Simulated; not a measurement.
**CH₂BrF (SMILES FCBr): energies and forces away from the minimum**

The task here is to estimate one member of a computed series from the others.

Method: single points with forces in def2-TZVPP; program: unnamed code, Gaussian basis.

Levels: PBE-D4, r2SCAN-D4, PBE0-D4, wB97M-V, Hartree-Fock, MP2, CCSD, CCSD(T). Each coordinate is moved by a Gaussian draw of the width named (0.7 of it for atoms other than hydrogen): 0.04, 0.12, 0.12, 0.09 Å.

Cores are frozen in the correlated methods. Filled d shells of the heavier atoms are correlated.

6 further runs of the same task are left out: 6 set aside as unsound or not needed.

## Starting geometry

5 atoms, charge 0, spin multiplicity 1.

Atoms are counted from 1 here; the program's logs count them from 0.

Bond lengths: F1–C2 1.339 Å, C2–Br3 1.965 Å, C2–H4 1.135 Å, C2–H5 1.077 Å. Angles: F1–C2–Br3 112.9°, F1–C2–H4 104.2°, F1–C2–H5 109.2°, Br3–C2–H4 111.4°, Br3–C2–H5 108.5°, H4–C2–H5 110.7°.

Coordinates:

```mol
CH2BrF
  3D, bonds by distance, orders not assigned

  5  4  0  0  0  0  0  0  0  0999 V2000
    0.7067    1.1391    0.1605 F   0  0
    0.1199   -0.0619    0.0758 C   0  0
   -1.6059   -0.0042   -0.8630 Br  0  0
    0.8734   -0.7009   -0.4830 H   0  0
   -0.0442   -0.4458    1.0683 H   0  0
  1  2  8  0
  2  3  8  0
  2  4  8  0
  2  5  8  0
M  END
```

The first run:

pre/in.yaml

```yaml
crystal:
  periodic: [false, false, false]
  atoms:
    - {symbol: F, position_ang: [0.706700, 1.139100, 0.160500]}
    - {symbol: C, position_ang: [0.119900, -0.061900, 0.075800]}
    - {symbol: Br, position_ang: [-1.605900, -0.004200, -0.863000]}
    - {symbol: H, position_ang: [0.873400, -0.700900, -0.483000]}
    - {symbol: H, position_ang: [-0.044200, -0.445800, 1.068300]}
basis:
  gaussian: {orbitals: def2-SVP}
hamiltonian: {xc: pbe, dispersion: d4}
relax: {f_tol: 0.03, max_steps: 250}
```

No record of the launch command was kept for these runs.

Steps of the session up to this table: A first relaxation in a small basis; Finding the minimum; Reference energies at the minimum; Structure 1, width 0.04 Å; Structure 2, width 0.12 Å; Structure 3, width 0.12 Å; Structure 4, width 0.09 Å.

One table of the session follows, with a row left open; its other results are not shown here.

| method | RMS force component (eV/Å) | angle to CCSD(T) forces (°) | dipole (D) |
| --- | --- | --- | --- |
| PBE-D4 | ? | ? | ? |
| r2SCAN-D4 | 1.928 | 2.0 | 1.96 |
| PBE0-D4 | 2.040 | 1.8 | 1.98 |
| wB97M-V | 1.962 | 1.0 | 1.99 |
| CCSD(T) | 1.965 | reference | 1.97 |

Q: Estimate the row for PBE-D4 from the others.

The run gave: RMS force component (eV/Å): 1.914; angle to CCSD(T) forces (°): 6.3; dipole (D): 1.85. In the column «RMS force component (eV/Å)» it is the lowest.

Timing: 58 timed runs behind this (inputs of 5 atoms) took 0.85 to 95 s of wall time each (median 1.9 s), on 2 threads (processor not recorded). Among them: PBE-D4/def2-TZVPP (11 runs), 0.85 to 4.6 s each; PBE0-D4/def2-TZVPP (11 runs), 1.2 to 2.5 s each; r2SCAN-D4/def2-TZVPP (11 runs), 1.4 to 7.5 s each; wB97M-V/def2-TZVPP (11 runs), 3.6 to 8.5 s each; PBE0-D4/def2-TZVP relaxation, 8 s; CCSD(T)/def2-TZVPP (11 runs), 20 to 95 s each. The times give a sense of scale, and aren't a controlled comparison. The program was a development build.
